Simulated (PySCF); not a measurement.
# C2H5AlBBr (SMILES C=[C]([AlH2])BBr): levels of theory compared

Wanted: a comparison of 6 runs (HF/STO-3G, HF/3-21G, HF/def2-SVP, wB97X/STO-3G, B3LYP/6-31G*, PBE/def2-SVP) of C2H5AlBBr. Input form: a Python script.

The results are computed with PySCF 2.14.0.

1 further run of the same task is left out (set aside as unsound or not needed).

### Step 1. Starting point

C2H5AlBBr has 10 atoms, charge 0, and is taken as a singlet. As SMILES, `C=[C]([AlH2])BBr`. Geometry: a GFN2-xTB relaxation, a rough one for these elements and not checked as a minimum. This is one conformer, not always the lowest.

Bond lengths: C1–C2 1.349 Å, C2–Al3 2.004 Å, C2–B4 1.554 Å, B4–Br5 1.871 Å, C1–H6 1.092 Å, C1–H7 1.084 Å, Al3–H8 1.552 Å, Al3–H9 1.550 Å, B4–H10 1.174 Å. Some angles: C1–C2–Al3 106.1°, C1–C2–B4 122.2°, Al3–C2–B4 131.7°, C2–B4–Br5 121.2°, C2–C1–H6 120.2°, C2–C1–H7 124.6°, C2–Al3–H8 125.2°, C2–Al3–H9 115.1°, C2–B4–H10 121.6°, Br5–B4–H10 117.2°.

### Step 2. Energy and gradient at HF/STO-3G (run 1)

The input, calc.py:

```python
# C=[C]([AlH2])BBr
import pyscf.grad
from pyscf import gto, scf

mol = gto.M(
    atom='''
C       -0.315290       1.009850       0.786680
C       -0.001650       0.094760      -0.153420
Al       0.274530      -1.633000       0.823240
B        0.083990       0.453260      -1.662650
Br      -0.214310       2.200460      -2.261870
H       -0.367510       0.721010       1.838760
H       -0.531050       2.052950       0.583690
H        0.653040      -2.983640       0.160090
H        0.080890      -1.558900       2.359470
H        0.337360      -0.356750      -2.473980
''',
    basis='sto-3g',
    charge=0,
    verbose=3,
    max_memory=1860,
    spin=0,
)

mf = scf.RHF(mol)
mf.conv_tol = 1e-10
mf.kernel()
if not mf.converged:
    mf = mf.newton().run(mf.mo_coeff, mf.mo_occ)

etot = mf.e_tot
print('E = %.10f Eh' % etot)
grad = mf.Gradients().kernel()
mf.analyze()
```

On the command line:

```sh
$ OMP_NUM_THREADS=1 python calc.py
```

Log:

```text
converged SCF energy = -2885.76365490242
[... 14 lines left out ...]
MO #5   energy= -57.7321447069611  occ= 2
[... 5 lines left out ...]
MO #11  energy= -6.880209047342    occ= 2
[... 5 lines left out ...]
MO #17  energy= -2.95792435356671  occ= 2
[... 5 lines left out ...]
MO #23  energy= -0.966542418355423 occ= 2
[... 5 lines left out ...]
MO #29  energy= -0.443002841895036 occ= 2
[... 5 lines left out ...]
MO #35  energy= -0.291483233501793 occ= 2
[... 5 lines left out ...]
MO #41  energy= 0.624595732908305  occ= 0
[... 5 lines left out ...]
MO #47  energy= 1.03489648861244   occ= 0
[... 11 lines left out ...]
Dipole moment(X, Y, Z, Debye):  0.15499, -1.41219,  1.31600
```

Run time: 7.2 s. Hardware: 1 thread of Intel Xeon at 2.70GHz, shared host; peak memory 0.12 GiB.

### Step 3. Energy and gradient at HF/3-21G (run 2)

The input, input.py:

```python
# C=[C]([AlH2])BBr
import pyscf.grad
from pyscf import gto

mol = gto.Mole()
mol.atom = '''
C     -0.595812     1.908340     1.486610
C     -0.003118     0.179070    -0.289922
Al     0.518787    -3.085923     1.555698
B      0.158718     0.856537    -3.141953
Br    -0.404987     4.158267    -4.274315
H     -0.694493     1.362511     3.474753
H     -1.003539     3.879513     1.103014
H      1.234067    -5.638262     0.302526
H      0.152860    -2.945894     4.458752
H      0.637518    -0.674160    -4.675145
'''
mol.verbose = 3
mol.unit = 'bohr'
mol.basis = '3-21g'
mol.max_memory = 1860
mol.build()

mf = mol.RHF()
mf.conv_tol = 1e-10
mf.kernel()
if not mf.converged:
    mf = mf.newton().run(mf.mo_coeff, mf.mo_occ)

e_final = mf.e_tot
print('Final energy', e_final)
grad = mf.Gradients().kernel()
mf.analyze()
```

On the command line:

```sh
$ OMP_NUM_THREADS=1 python input.py
```

Log:

```text
converged SCF energy = -2903.379639481
Final energy -2903.3796394809956
[... 17 lines left out ...]
MO #9   energy= -9.76696698638643  occ= 2
[... 8 lines left out ...]
MO #18  energy= -3.07534813225952  occ= 2
[... 8 lines left out ...]
MO #27  energy= -0.641631311335793 occ= 2
[... 8 lines left out ...]
MO #36  energy= 0.0404200416357252 occ= 0
[... 8 lines left out ...]
MO #45  energy= 0.34397524139437   occ= 0
[... 8 lines left out ...]
MO #54  energy= 0.727279748715893  occ= 0
[... 8 lines left out ...]
MO #63  energy= 1.20790441857961   occ= 0
[... 8 lines left out ...]
MO #72  energy= 2.07422801458571   occ= 0
[... 11 lines left out ...]
Dipole moment(X, Y, Z, Debye): -0.10578, -0.40918,  1.59931
```

It took 8.1 s on 1 thread of Intel Xeon at 2.70GHz, shared host; peak memory 0.15 GiB.

Runs 3 to 4 aren't shown in full; the table further down has their settings and results.

### Step 4. Energy and gradient at B3LYP/6-31G(d) (spherical functions) (run 5)

The input, mol.xyz:

```xyz
10
C2H5AlBBr
C     -0.315290     1.009850     0.786680
C     -0.001650     0.094760    -0.153420
Al     0.274530    -1.633000     0.823240
B      0.083990     0.453260    -1.662650
Br    -0.214310     2.200460    -2.261870
H     -0.367510     0.721010     1.838760
H     -0.531050     2.052950     0.583690
H      0.653040    -2.983640     0.160090
H      0.080890    -1.558900     2.359470
H      0.337360    -0.356750    -2.473980
```

The input, run.py:

```python
from pyscf import gto, dft

mol = gto.M(
    atom='mol.xyz',
    max_memory=1860,
    basis='6-31g*',
    verbose=4,
    spin=0,
)

mf = dft.RKS(mol)
mf.xc = 'b3lyp'
mf.conv_tol = 1e-10
mf.grids.level = 5
mf.kernel()
if not mf.converged:
    mf = mf.newton().run(mf.mo_coeff, mf.mo_occ)

e_tot = mf.e_tot
print('E(%s) = %.9f' % ('B3LYP', e_tot))
grad = mf.nuc_grad_method().kernel()
dip = mf.dip_moment()
pop, q = mf.mulliken_pop()
```

On the command line:

```sh
$ OMP_NUM_THREADS=1 python run.py
```

Log:

```text
PySCF version 2.14.0

[... 80 lines left out ...]
converged SCF energy = -2920.36679766423
[... 13 lines left out ...]
Dipole moment(X, Y, Z, Debye): -0.13822, -0.08987,  1.32105
[... 113 lines left out ...]
charge of    9H =      0.00774
```

Wall time 97 s (1 thread of Intel Xeon at 2.70GHz, shared host); peak memory 1 GiB.

### Step 5. Energy and forces at PBE/def2-SVP (run 6)

The input, input.xyz:

```xyz
10
C2H5AlBBr
C     -0.315290     1.009850     0.786680
C     -0.001650     0.094760    -0.153420
Al     0.274530    -1.633000     0.823240
B      0.083990     0.453260    -1.662650
Br    -0.214310     2.200460    -2.261870
H     -0.367510     0.721010     1.838760
H     -0.531050     2.052950     0.583690
H      0.653040    -2.983640     0.160090
H      0.080890    -1.558900     2.359470
H      0.337360    -0.356750    -2.473980
```

The input, calc.py:

```python
import pyscf.grad
from pyscf import gto, dft

system = gto.Mole()
system.atom = 'input.xyz'
system.basis = 'def2-svp'
system.verbose = 4
system.max_memory = 1860
system.build()

calc0 = dft.RKS(system)
calc0.xc = 'pbe'
calc0.conv_tol = 1e-10
calc0.grids.level = 5
calc0.kernel()
if not calc0.converged:
    calc0 = calc0.newton().run(calc0.mo_coeff, calc0.mo_occ)

e_final = calc0.e_tot
print(f'total energy: {e_final:.8f} hartree')
grad = calc0.Gradients().kernel()
dip = calc0.dip_moment()
pop, q = calc0.mulliken_pop()
```

On the command line:

```sh
$ OMP_NUM_THREADS=1 python calc.py
```

Log:

```text
PySCF version 2.14.0

[... 83 lines left out ...]
converged SCF energy = -2919.48838065949
total energy: -2919.48838066 hartree
[... 12 lines left out ...]
Dipole moment(X, Y, Z, Debye): -0.18042,  0.25849,  1.05911
[... 128 lines left out ...]
charge of    9H =      0.00243
```

Wall time 82 s (1 thread of Intel Xeon at 2.70GHz, shared host); peak memory 1.2 GiB.

### Step 6. All runs side by side

| run | level | integration grid | energy (Eh) | dipole moment (D) | HOMO energy (eV) | LUMO energy (eV) | wall time |
| --- | --- | --- | --- | --- | --- | --- | --- |
| 1 | HF/STO-3G | – | -2885.763655 | 1.94 | -7.93 | 5.38 | 7.2 s |
| 2 | HF/3-21G | – | -2903.379639 | 1.65 | -10.52 | 1.10 | 8.1 s |
| 3 | HF/def2-SVP | – | -2917.194209 | 1.36 | -10.58 | 1.16 | 32 s |
| 4 | wB97X/STO-3G | 5 | -2888.369096 | 1.58 | -7.43 | 3.24 | 41 s |
| 5 | B3LYP/6-31G* (spherical functions) | 5 | -2920.366798 | 1.33 | -7.45 | -2.30 | 97 s |
| 6 | PBE/def2-SVP | 5 | -2919.488381 | 1.11 | -6.47 | -3.20 | 82 s |

### Step 7. What came out

```
                       quantity           value
            run 6: total energy  -2919.48838 Eh
           run 6: dipole moment          1.11 D
             run 6: HOMO energy        -6.47 eV
             run 6: LUMO energy        -3.20 eV
           run 6: HOMO–LUMO gap         3.28 eV
run 6: largest force on an atom      1.196 eV/Å
```

The dipole moment (its size) runs from 1.11 D (PBE/def2-SVP) to 1.94 D (HF/STO-3G). The two ends differ in method and basis. The HOMO–LUMO gap runs from 3.28 eV (PBE/def2-SVP) to 13.31 eV (HF/STO-3G). Totals of different functionals can't be ranked against each other. In runs 1, 4 the basis is minimal, so the values are rough. All runs together took 4.4 min, the longest 97 s.
